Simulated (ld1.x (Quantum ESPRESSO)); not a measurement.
# How the rcutus of the d waves shapes an ultrasoft potential for Pb

Aim: generate and test one potential in full, then change the rcutus of the d waves and see what happens to hardness, ghosts and transferability.

Program: ld1.x (Quantum ESPRESSO) 7.5. Reference atom: PBE, scalar-relativistic, spherical and spin-unpolarised. All values are calculated.

3 further runs of the same task are left out: 3 that didn't finish.

## Step 1: The design

The settings as typed:

```
element                 : lead (Pb, Z = 82)
type                    : ultrasoft
frozen core             : [Xe] 4f14 5d10
valence charge          : 4
reference configuration : 6s2 6p2
partial waves           : 6s (bound): rcut 1.75, rcutus 2.25 bohr; 6s channel at 2.8 Ry: rcut 1.75, rcutus 2.25 bohr; 6p (bound): rcut 2.25, rcutus 2.55 bohr; 6p channel at 0.55 Ry: rcut 2.25, rcutus 2.55 bohr; 6d channel at 0.4 Ry: rcut 2.15, rcutus 3.00 bohr; 6d channel at 1.7 Ry: rcut 2.15, rcutus 3.00 bohr
local potential         : all-electron potential smoothed inside 2.60 bohr (lloc = -1)
core correction         : Bessel-smoothed model core inside 1.20 bohr
augmentation charge     : PSQ, inside the norm-conserving radii
```

The outer shells as boxes (Hund's rule for the drawing; the calculation is spin-unpolarised):

```
[Xe] core
4f [↑↓][↑↓][↑↓][↑↓][↑↓][↑↓][↑↓]
5d [↑↓][↑↓][↑↓][↑↓][↑↓]
6s [↑↓]
6p [↑ ][↑ ][  ]
```

An earlier all-electron run gives the scale for the radii.

All-electron outer shells of the reference configuration (PBE, scalar-relativistic, ld1.x):

```
shell  level (eV)  outermost node (bohr)  outermost maximum (bohr)
   5p      -85.83                   0.49                      0.88
   5d      -21.18                   0.52                      1.07
   6s      -12.04                   1.01                      1.95
   6p       -3.50                   1.18                      2.67
```

## Step 2: Generation of the first potential

Input file Pb.in:

```
 &input
   title='Pb', zed=82., rel=1, dft='PBE', iswitch=3,
   config='[Xe] 4f14 5d10 6s2 6p2 6d-2',
   nld=3, rlderiv=3.25, eminld=-3.0, emaxld=5.0, deld=0.02
 /
 &inputp
   pseudotype=3, tm=.true., lloc=-1, rcloc=2.60,
   nlcc=.true., new_core_ps=.true., rcore=1.20,
   which_augfun='PSQ', rmatch_augfun_nc=.true.,
   file_pseudopw='Pb.UPF', file_wfcaegen='ae.wfc', file_wfcncgen='nc.wfc', file_beta='beta', file_chi='chi', file_wfcusgen='us.wfc'
 /
6
6S  1  0   2.00   0.00  1.75  2.25  0.0
6S  1  0   0.00   2.80  1.75  2.25  0.0
6P  2  1   2.00   0.00  2.25  2.55  0.0
6P  2  1   0.00   0.55  2.25  2.55  0.0
6D  3  2  -2.00   0.40  2.15  3.00  0.0
6D  3  2  -2.00   1.70  2.15  3.00  0.0
 &test
   configts(1)='6s2 6p2'
 /
```

Command:

```
ld1.x < Pb.in > Pb.out
```

What the program wrote to Pb.out (without the banner and most projector matrices):

```text
     Program LD1 v.7.5
     --------------------------- All-electron run ----------------------------

     Pb
     scalar relativistic calculation

     atomic number is 82.00
     dft =PBE   lsd =0 sic =0 latt =0  beta=0.20 tr2=1.0E-14
     Exchange-correlation= PBE
                           (   1   4   3   4   0   0   0)
     mesh =1281 r(mesh) =  98.81810 a.u. xmin = -7.00 dx = 0.01250
     1 Ry =  13.60569312 eV, c = 137.03599908

     n l     nl                  e(Ry)          e(Ha)          e(eV)
     1 0     1S 1( 2.00)     -6478.0679     -3239.0339    -88138.6038
     2 0     2S 1( 2.00)     -1158.6573      -579.3286    -15764.3356
     2 1     2P 1( 6.00)      -993.6451      -496.8225    -13519.2297
     3 0     3S 1( 2.00)      -278.1385      -139.0693     -3784.2672
     3 1     3P 1( 6.00)      -230.8358      -115.4179     -3140.6813
     4 0     4S 1( 2.00)       -62.9731       -31.4865      -856.7923
     4 1     4P 1( 6.00)       -47.4752       -23.7376      -645.9325
     3 2     3D 1(10.00)      -182.6494       -91.3247     -2485.0723
     5 0     5S 1( 2.00)       -10.5956        -5.2978      -144.1611
     5 1     5P 1( 6.00)        -6.3087        -3.1544       -85.8346
     4 2     4D 1(10.00)       -29.5533       -14.7766      -402.0927
     4 3     4F 1(14.00)        -9.7674        -4.8837      -132.8923
     5 2     5D 1(10.00)        -1.5565        -0.7782       -21.1771
     6 0     6S 1( 2.00)        -0.8849        -0.4425       -12.0398
     6 1     6P 1( 2.00)        -0.2571        -0.1285        -3.4974

     final scf error:  3.7E-15 reached in  31 iterations

     Etot =  -41763.824751 Ry,  -20881.912375 Ha, -568225.783204 eV

     Ekin =   47222.243069 Ry,   23611.121535 Ha,  642491.347777 eV
     Encl = -104292.783425 Ry,  -52146.391713 Ha,-1418975.606225 eV
     Eh   =   16079.498780 Ry,    8039.749390 Ha,  218772.725967 eV
     Exc  =    -772.783175 Ry,    -386.391587 Ha,  -10514.250723 eV

     normalization and overlap integrals

     s(1S/1S) =  1.000000  <r> =   0.0160  <r2> =    0.0004  r(max) =   0.0099
     s(2S/2S) =  1.000000  <r> =   0.0676  <r2> =    0.0054  r(max) =   0.0575
     s(2P/2P) =  1.000000  <r> =   0.0614  <r2> =    0.0046  r(max) =   0.0476
     s(3S/3S) =  1.000000  <r> =   0.1745  <r2> =    0.0348  r(max) =   0.1601
     s(3P/3P) =  1.000000  <r> =   0.1765  <r2> =    0.0361  r(max) =   0.1622
     s(4S/4S) =  1.000000  <r> =   0.3842  <r2> =    0.1665  r(max) =   0.3609
     s(4P/4P) =  1.000000  <r> =   0.4100  <r2> =    0.1909  r(max) =   0.3842
     s(3D/3D) =  1.000000  <r> =   0.1599  <r2> =    0.0299  r(max) =   0.1311
     s(5S/5S) =  1.000000  <r> =   0.8534  <r2> =    0.8160  r(max) =   0.7932
     s(5P/5P) =  1.000000  <r> =   0.9771  <r2> =    1.0769  r(max) =   0.8766
     s(4D/4D) =  1.000000  <r> =   0.4310  <r2> =    0.2143  r(max) =   0.3890
     s(4F/4F) =  1.000000  <r> =   0.4539  <r2> =    0.2467  r(max) =   0.3520
     s(5D/5D) =  1.000000  <r> =   1.3050  <r2> =    1.9863  r(max) =   1.0707
     s(6S/6S) =  1.000000  <r> =   2.3105  <r2> =    6.0709  r(max) =   1.9509
     s(6P/6P) =  1.000000  <r> =   3.3779  <r2> =   13.3649  r(max) =   2.6665

     ------------------------ End of All-electron run ------------------------

     --------------------- Generating US pseudopotential ---------------------

      Generating local potential from pseudized AE potential:
      Matching radius rcloc =   2.6000

      Local pseudo, rcloc= 2.568 Estimated cut-off energy=     3.78 Ry

      Computing core charge for nlcc:

       r > 1.21 : true rho core
      Core charge pseudized with two Bessel functions
      Integrated core pseudo-charge :  27.38
      Wfc-us  6S rcutus= 2.267  Estimated cut-off energy=     9.15 Ry
      Wfc-us  6S rcutus= 2.267  Estimated cut-off energy=    17.85 Ry
      Wfc-us  6P rcutus= 2.568  Estimated cut-off energy=    11.27 Ry
      Wfc-us  6P rcutus= 2.568  Estimated cut-off energy=    12.69 Ry
      Wfc-us  6D rcutus= 2.984  Estimated cut-off energy=    11.74 Ry
      Wfc-us  6D rcutus= 2.984  Estimated cut-off energy=    13.59 Ry

     Q pseudized with Bessel functions
     Expected ecutrho=      84.2618 due to l1=  0   l2=  2

     ------------------- End of pseudopotential generation -------------------

     [... the all-electron block is printed once more ...]


     Computing logarithmic derivative in   3.23669
     Computing logarithmic derivative in   3.23669
     Computing the partial wave expansion
     R is outside the sphere for l=    0 j= 0.00
     R is outside the sphere for l=    0 j= 0.00
     R is outside the sphere for l=    1 j= 0.00
     R is outside the sphere for l=    1 j= 0.00
     R is outside the sphere for l=    2 j= 0.00
     R is outside the sphere for l=    2 j= 0.00

     ---------------------- Testing the pseudopotential ----------------------

     Pb
     scalar relativistic calculation

     atomic number is 82.00   valence charge is  4.00
     dft =PBE   lsd =0 sic =0 latt =0  beta=0.20 tr2=1.0E-14
     mesh =1281 r(mesh) =  98.81810 xmin = -7.00 dx = 0.01250

     n l     nl             e AE (Ry)        e PS (Ry)    De AE-PS (Ry)
     1 0     6S   1( 2.00)       -0.88491       -0.88491        0.00000
     2 1     6P   1( 2.00)       -0.25706       -0.25706        0.00000

     eps = 3.5E-16  iter =  3

     Etot =  -41763.824751 Ry,  -20881.912375 Ha, -568225.783204 eV
     Etotps =   -65.723861 Ry,     -32.861930 Ha,    -894.218681 eV

     Ekin =       2.306697 Ry,       1.153348 Ha,      31.384210 eV
     Encl =     -12.936218 Ry,      -6.468109 Ha,    -176.006214 eV
     Ehrt =       5.135558 Ry,       2.567779 Ha,      69.872820 eV
     Ecxc =     -61.539169 Ry,     -30.769585 Ha,    -837.283055 eV
     (Ecc =     -58.590144 Ry,     -29.295072 Ha,    -797.159525 eV)
     Epseu=       1.309272 Ry,       0.654636 Ha,      17.813558 eV

     ---------------------- End of pseudopotential test ----------------------
```

Wall time 2.4 s (1 thread, shared host). This counts the later configuration tests of the new file too.

Partial waves on a coarse radial grid (AE all-electron, PS pseudo):

| r (bohr) | 6s AE | 6s PS | 6p AE | 6p PS |
| --- | --- | --- | --- | --- |
| 0.150 | -0.1483 | 0.1030 | -0.0966 | 0.0061 |
| 0.300 | 0.2469 | 0.2039 | 0.1580 | 0.0241 |
| 0.450 | -0.0360 | 0.3008 | 0.0349 | 0.0530 |
| 0.600 | -0.3349 | 0.3919 | -0.1723 | 0.0913 |
| 0.750 | -0.3554 | 0.4756 | -0.2576 | 0.1370 |
| 0.900 | -0.1821 | 0.5505 | -0.2220 | 0.1880 |
| 1.050 | 0.0596 | 0.6155 | -0.1168 | 0.2418 |
| 1.200 | 0.2912 | 0.6697 | 0.0141 | 0.2963 |
| 1.350 | 0.4784 | 0.7126 | 0.1441 | 0.3494 |
| 1.500 | 0.6132 | 0.7438 | 0.2602 | 0.3995 |
| 1.650 | 0.6992 | 0.7633 | 0.3573 | 0.4453 |
| 1.800 | 0.7451 | 0.7711 | 0.4349 | 0.4859 |
| 1.950 | 0.7599 | 0.7674 | 0.4944 | 0.5206 |
| 2.100 | 0.7516 | 0.7526 | 0.5378 | 0.5491 |
| 2.250 | 0.7270 | 0.7270 | 0.5675 | 0.5710 |
| 2.400 | 0.6915 | 0.6915 | 0.5859 | 0.5864 |
| 2.550 | 0.6492 | 0.6492 | 0.5948 | 0.5948 |
| 2.700 | 0.6033 | 0.6033 | 0.5961 | 0.5961 |
| 2.850 | 0.5559 | 0.5559 | 0.5913 | 0.5913 |
| 3.000 | 0.5088 | 0.5088 | 0.5816 | 0.5816 |
| 3.150 | 0.4630 | 0.4630 | 0.5682 | 0.5682 |
| 3.300 | 0.4192 | 0.4192 | 0.5520 | 0.5520 |
| 3.450 | 0.3781 | 0.3781 | 0.5336 | 0.5336 |
| 3.600 | 0.3397 | 0.3397 | 0.5137 | 0.5137 |
| 3.750 | 0.3044 | 0.3044 | 0.4928 | 0.4928 |
| 3.900 | 0.2720 | 0.2720 | 0.4713 | 0.4713 |

## Step 3: Testing the new file in other configurations

Input file Pb.test.in:

```
 &input
   title='Pb', zed=82., rel=1, dft='PBE', iswitch=2,
   config='[Xe] 4f14 5d10 6s2 6p2 6d-2'
 /
 &test
   file_pseudo='Pb.UPF', nconf=8,
   configts(1)='6s2 6p2',
   configts(2)='6s2 6p1',
   configts(3)='6s2 6p0',
   configts(4)='6s1 6p0',
   configts(5)='6s2 6p1.5',
   configts(6)='6s1 6p3',
   configts(7)='6s2 6p2.3',
   configts(8)='6s1 6p2'
 /
```

Command:

```
ld1.x < Pb.test.in > Pb.test.out
```

Pb.test.out, the pseudopotential blocks:

```text
     ---------------------- Testing the pseudopotential ----------------------

     Pb
     scalar relativistic calculation

     atomic number is 82.00   valence charge is  4.00
     dft =PBE   lsd =0 sic =0 latt =0  beta=0.20 tr2=1.0E-14
     mesh =1281 r(mesh) =  98.81810 xmin = -7.00 dx = 0.01250

     n l     nl             e AE (Ry)        e PS (Ry)    De AE-PS (Ry)
     1 0     6S   1( 2.00)       -0.88491       -0.88491        0.00000
     2 1     6P   1( 2.00)       -0.25706       -0.25706        0.00000

     eps = 3.5E-16  iter =  3

     Etot =  -41763.824751 Ry,  -20881.912375 Ha, -568225.783202 eV
     Etotps =   -65.723861 Ry,     -32.861930 Ha,    -894.218681 eV

     Ekin =       2.306697 Ry,       1.153348 Ha,      31.384210 eV
     Encl =     -12.936218 Ry,      -6.468109 Ha,    -176.006214 eV
     Ehrt =       5.135558 Ry,       2.567779 Ha,      69.872820 eV
     Ecxc =     -61.539169 Ry,     -30.769585 Ha,    -837.283055 eV
     (Ecc =     -58.590144 Ry,     -29.295072 Ha,    -797.159525 eV)
     Epseu=       1.309272 Ry,       0.654636 Ha,      17.813558 eV

     ---------------------- End of pseudopotential test ----------------------

     ---------------------- Testing the pseudopotential ----------------------

     Pb
     scalar relativistic calculation

     atomic number is 82.00   valence charge is  4.00
     dft =PBE   lsd =0 sic =0 latt =0  beta=0.20 tr2=1.0E-14
     mesh =1281 r(mesh) =  98.81810 xmin = -7.00 dx = 0.01250

     n l     nl             e AE (Ry)        e PS (Ry)    De AE-PS (Ry)
     1 0     6S   1( 2.00)       -1.41319       -1.41984        0.00665  !
     2 1     6P   1( 1.00)       -0.72442       -0.72784        0.00343

     eps = 8.7E-15  iter =  7

     Etot =  -41763.341467 Ry,  -20881.670733 Ha, -568219.207784 eV
     Etotps =   -65.239096 Ry,     -32.619548 Ha,    -887.623123 eV
     dEtot_ae =       0.483284 Ry
     dEtot_ps =       0.484765 Ry,   Delta E=      -0.001480 Ry

     Ekin =       1.972009 Ry,       0.986005 Ha,      26.830552 eV
     Encl =     -10.600276 Ry,      -5.300138 Ha,    -144.224101 eV
     Ehrt =       3.265709 Ry,       1.632855 Ha,      44.432240 eV
     Ecxc =     -61.105073 Ry,     -30.552536 Ha,    -831.376867 eV
     (Ecc =     -58.590144 Ry,     -29.295072 Ha,    -797.159525 eV)
     Epseu=       1.228534 Ry,       0.614267 Ha,      16.715054 eV

     ---------------------- End of pseudopotential test ----------------------

     ---------------------- Testing the pseudopotential ----------------------

     Pb
     scalar relativistic calculation

     atomic number is 82.00   valence charge is  4.00
     dft =PBE   lsd =0 sic =0 latt =0  beta=0.20 tr2=1.0E-14
     mesh =1281 r(mesh) =  98.81810 xmin = -7.00 dx = 0.01250

     n l     nl             e AE (Ry)        e PS (Ry)    De AE-PS (Ry)
     1 0     6S   1( 2.00)       -2.01698       -2.03943        0.02245  !
     2 1     6P   1( 0.00)       -1.26226       -1.27593        0.01367  !

     eps = 8.8E-17  iter =  7

     Etot =  -41762.353306 Ry,  -20881.176653 Ha, -568205.763176 eV
     Etotps =   -64.242585 Ry,     -32.121293 Ha,    -874.064899 eV
     dEtot_ae =       1.471445 Ry
     dEtot_ps =       1.481276 Ry,   Delta E=      -0.009831 Ry

     Ekin =       1.376809 Ry,       0.688404 Ha,      18.732439 eV
     Encl =      -7.795614 Ry,      -3.897807 Ha,    -106.064729 eV
     Ehrt =       1.666129 Ry,       0.833064 Ha,      22.668840 eV
     Ecxc =     -60.558960 Ry,     -30.279480 Ha,    -823.946621 eV
     (Ecc =     -58.590144 Ry,     -29.295072 Ha,    -797.159525 eV)
     Epseu=       1.069050 Ry,       0.534525 Ha,      14.545172 eV

     ---------------------- End of pseudopotential test ----------------------

     ---------------------- Testing the pseudopotential ----------------------

     Pb
     scalar relativistic calculation

     atomic number is 82.00   valence charge is  4.00
     dft =PBE   lsd =0 sic =0 latt =0  beta=0.20 tr2=1.0E-14
     mesh =1281 r(mesh) =  98.81810 xmin = -7.00 dx = 0.01250

     n l     nl             e AE (Ry)        e PS (Ry)    De AE-PS (Ry)
     1 0     6S   1( 1.00)       -2.75538       -2.81789        0.06251  !
     2 1     6P   1( 0.00)       -1.91770       -1.95826        0.04055  !

     eps = 5.6E-18  iter =  7

     Etot =  -41759.971226 Ry,  -20879.985613 Ha, -568173.353323 eV
     Etotps =   -61.818292 Ry,     -30.909146 Ha,    -841.080709 eV
     dEtot_ae =       3.853525 Ry
     dEtot_ps =       3.905569 Ry,   Delta E=      -0.052044 Ry

     Ekin =       0.786207 Ry,       0.393104 Ha,      10.696898 eV
     Encl =      -4.019203 Ry,      -2.009601 Ha,     -54.684038 eV
     Ehrt =       0.435040 Ry,       0.217520 Ha,       5.919025 eV
     Ecxc =     -59.618483 Ry,     -29.809241 Ha,    -811.150782 eV
     (Ecc =     -58.590144 Ry,     -29.295072 Ha,    -797.159525 eV)
     Epseu=       0.598146 Ry,       0.299073 Ha,       8.138188 eV

     ---------------------- End of pseudopotential test ----------------------

     ---------------------- Testing the pseudopotential ----------------------

     Pb
     scalar relativistic calculation

     atomic number is 82.00   valence charge is  4.00
     dft =PBE   lsd =0 sic =0 latt =0  beta=0.20 tr2=1.0E-14
     mesh =1281 r(mesh) =  98.81810 xmin = -7.00 dx = 0.01250

     n l     nl             e AE (Ry)        e PS (Ry)    De AE-PS (Ry)
     1 0     6S   1( 2.00)       -1.13725       -1.13957        0.00233
     2 1     6P   1( 1.50)       -0.47991       -0.48095        0.00103

     eps = 9.1E-15  iter =  7

     Etot =  -41763.641607 Ry,  -20881.820804 Ha, -568223.291409 eV
     Etotps =   -65.540432 Ry,     -32.770216 Ha,    -891.723005 eV
     dEtot_ae =       0.183143 Ry
     dEtot_ps =       0.183429 Ry,   Delta E=      -0.000285 Ry

     Ekin =       2.171543 Ry,       1.085771 Ha,      29.545347 eV
     Encl =     -11.836939 Ry,      -5.918470 Ha,    -161.049765 eV
     Ehrt =       4.185252 Ry,       2.092626 Ha,      56.943248 eV
     Ecxc =     -61.338880 Ry,     -30.669440 Ha,    -834.557971 eV
     (Ecc =     -58.590144 Ry,     -29.295072 Ha,    -797.159525 eV)
     Epseu=       1.278592 Ry,       0.639296 Ha,      17.396136 eV

     ---------------------- End of pseudopotential test ----------------------

     ---------------------- Testing the pseudopotential ----------------------

     Pb
     scalar relativistic calculation

     atomic number is 82.00   valence charge is  4.00
     dft =PBE   lsd =0 sic =0 latt =0  beta=0.20 tr2=1.0E-14
     mesh =1281 r(mesh) =  98.81810 xmin = -7.00 dx = 0.01250

     n l     nl             e AE (Ry)        e PS (Ry)    De AE-PS (Ry)
     1 0     6S   1( 1.00)       -0.96606       -0.97373        0.00767  !
     2 1     6P   1( 3.00)       -0.31000       -0.31205        0.00204

     eps = 9.2E-15  iter =  8

     Etot =  -41763.182638 Ry,  -20881.591319 Ha, -568217.046807 eV
     Etotps =   -65.078793 Ry,     -32.539396 Ha,    -885.442081 eV
     dEtot_ae =       0.642113 Ry
     dEtot_ps =       0.645068 Ry,   Delta E=      -0.002955 Ry

     Ekin =       2.521441 Ry,       1.260721 Ha,      34.305957 eV
     Encl =     -12.312017 Ry,      -6.156009 Ha,    -167.513530 eV
     Ehrt =       4.875337 Ry,       2.437669 Ha,      66.332343 eV
     Ecxc =     -61.283346 Ry,     -30.641673 Ha,    -833.802405 eV
     (Ecc =     -58.590144 Ry,     -29.295072 Ha,    -797.159525 eV)
     Epseu=       1.119793 Ry,       0.559896 Ha,      15.235554 eV

     ---------------------- End of pseudopotential test ----------------------

     ---------------------- Testing the pseudopotential ----------------------

     Pb
     scalar relativistic calculation

     atomic number is 82.00   valence charge is  4.00
     dft =PBE   lsd =0 sic =0 latt =0  beta=0.20 tr2=1.0E-14
     mesh =1281 r(mesh) =  98.81810 xmin = -7.00 dx = 0.01250

     n l     nl             e AE (Ry)        e PS (Ry)    De AE-PS (Ry)
     1 0     6S   1( 2.00)       -0.74856       -0.74795       -0.00062
     2 1     6P   1( 2.30)       -0.13670       -0.13653       -0.00016

     eps = 9.5E-15  iter = 11

     Etot =  -41763.883499 Ry,  -20881.941749 Ha, -568226.582509 eV
     Etotps =   -65.782602 Ry,     -32.891301 Ha,    -895.017895 eV
     dEtot_ae =      -0.058748 Ry
     dEtot_ps =      -0.058741 Ry,   Delta E=      -0.000007 Ry

     Ekin =       2.356933 Ry,       1.178466 Ha,      32.067707 eV
     Encl =     -13.514958 Ry,      -6.757479 Ha,    -183.880370 eV
     Ehrt =       5.696077 Ry,       2.848038 Ha,      77.499070 eV
     Ecxc =     -61.639686 Ry,     -30.819843 Ha,    -838.650656 eV
     (Ecc =     -58.590144 Ry,     -29.295072 Ha,    -797.159525 eV)
     Epseu=       1.319033 Ry,       0.659516 Ha,      17.946355 eV

     ---------------------- End of pseudopotential test ----------------------

     ---------------------- Testing the pseudopotential ----------------------

     Pb
     scalar relativistic calculation

     atomic number is 82.00   valence charge is  4.00
     dft =PBE   lsd =0 sic =0 latt =0  beta=0.20 tr2=1.0E-14
     mesh =1281 r(mesh) =  98.81810 xmin = -7.00 dx = 0.01250

     n l     nl             e AE (Ry)        e PS (Ry)    De AE-PS (Ry)
     1 0     6S   1( 1.00)       -1.49779       -1.51468        0.01689  !
     2 1     6P   1( 2.00)       -0.78619       -0.79408        0.00789  !

     eps = 3.3E-15  iter =  9

     Etot =  -41762.641217 Ry,  -20881.320608 Ha, -568209.680404 eV
     Etotps =   -64.532611 Ry,     -32.266305 Ha,    -878.010900 eV
     dEtot_ae =       1.183534 Ry
     dEtot_ps =       1.191250 Ry,   Delta E=      -0.007716 Ry

     Ekin =       2.197097 Ry,       1.098548 Ha,      29.893022 eV
     Encl =      -9.959350 Ry,      -4.979675 Ha,    -135.503865 eV
     Ehrt =       3.029594 Ry,       1.514797 Ha,      41.219730 eV
     Ecxc =     -60.825263 Ry,     -30.412632 Ha,    -827.569868 eV
     (Ecc =     -58.590144 Ry,     -29.295072 Ha,    -797.159525 eV)
     Epseu=       1.025312 Ry,       0.512656 Ha,      13.950082 eV

     ---------------------- End of pseudopotential test ----------------------
```

The tests as a table, with energies relative to 6s2 6p2.

```tsv
valence configuration	charge	ΔE all-electron (eV)	error AE − PS (meV)
6s2 6p1	+1	6.575	-20
6s2 6p0	+2	20.020	-134
6s1 6p0	+3	52.430	-708
6s2 6p1.5	+0.5	2.492	-3.9
6s1 6p3	0	8.736	-40
6s2 6p2.3	-0.3	-0.799	-0.1
6s1 6p2	+1	16.103	-105
```

## Step 4: Scattering by logarithmic derivatives

Taken from the files of the generation run. The phase is arctan(r·u′/u) with u = r·R, unwrapped, with energies in Ry. A pole is an energy at which the radial function vanishes at the test radius. The pseudo phase is shifted by a multiple of π to meet the all-electron one at the reference energy. Levels narrower than the energy grid can be missing from the poles. 

```tsv
channel	radius (bohr)	reference (Ry)	poles AE	poles PS	window around the reference with phases within 0.05 rad (Ry)	largest difference near zero (rad)
s	3.24	-0.88	-0.45, 4.64	-0.45, 4.63	the whole range	0.000
p	3.24	-0.26	0.75	0.75	below 2.8	0.000
d	3.24	0.40	-1.52, 2.67	1.09, 2.75	-1.3 to 0.9	0.033
```

Phases (rad) along the scan:

| E (Ry) | d AE | d PS | p AE | p PS |
| --- | --- | --- | --- | --- |
| -3.00 | 1.389 | -1.743 | 1.374 | 1.374 |
| -2.52 | 1.370 | -1.757 | 1.350 | 1.350 |
| -2.04 | 1.336 | -1.775 | 1.316 | 1.316 |
| -1.56 | -1.265 | -1.800 | 1.258 | 1.258 |
| -1.08 | -1.810 | -1.836 | 1.137 | 1.137 |
| -0.60 | -1.882 | -1.893 | 0.699 | 0.698 |
| -0.12 | -1.998 | -2.003 | -0.968 | -0.968 |
| 0.36 | -2.293 | -2.293 | -1.450 | -1.450 |
| 0.84 | -3.377 | -3.410 | -1.591 | -1.591 |
| 1.32 | -4.298 | -7.431 | -1.678 | -1.678 |
| 1.80 | -4.548 | -7.690 | -1.764 | -1.765 |
| 2.28 | -4.657 | -7.795 | -1.898 | -1.903 |
| 2.76 | -4.724 | -7.856 | -2.248 | -2.287 |
| 3.24 | -4.779 | -7.900 | -3.541 | -3.697 |
| 3.72 | -4.836 | -7.939 | -4.303 | -4.365 |
| 4.20 | -4.917 | -7.979 | -4.503 | -4.544 |
| 4.68 | -5.075 | -8.026 | -4.591 | -4.631 |

[end of part 1 of 2]
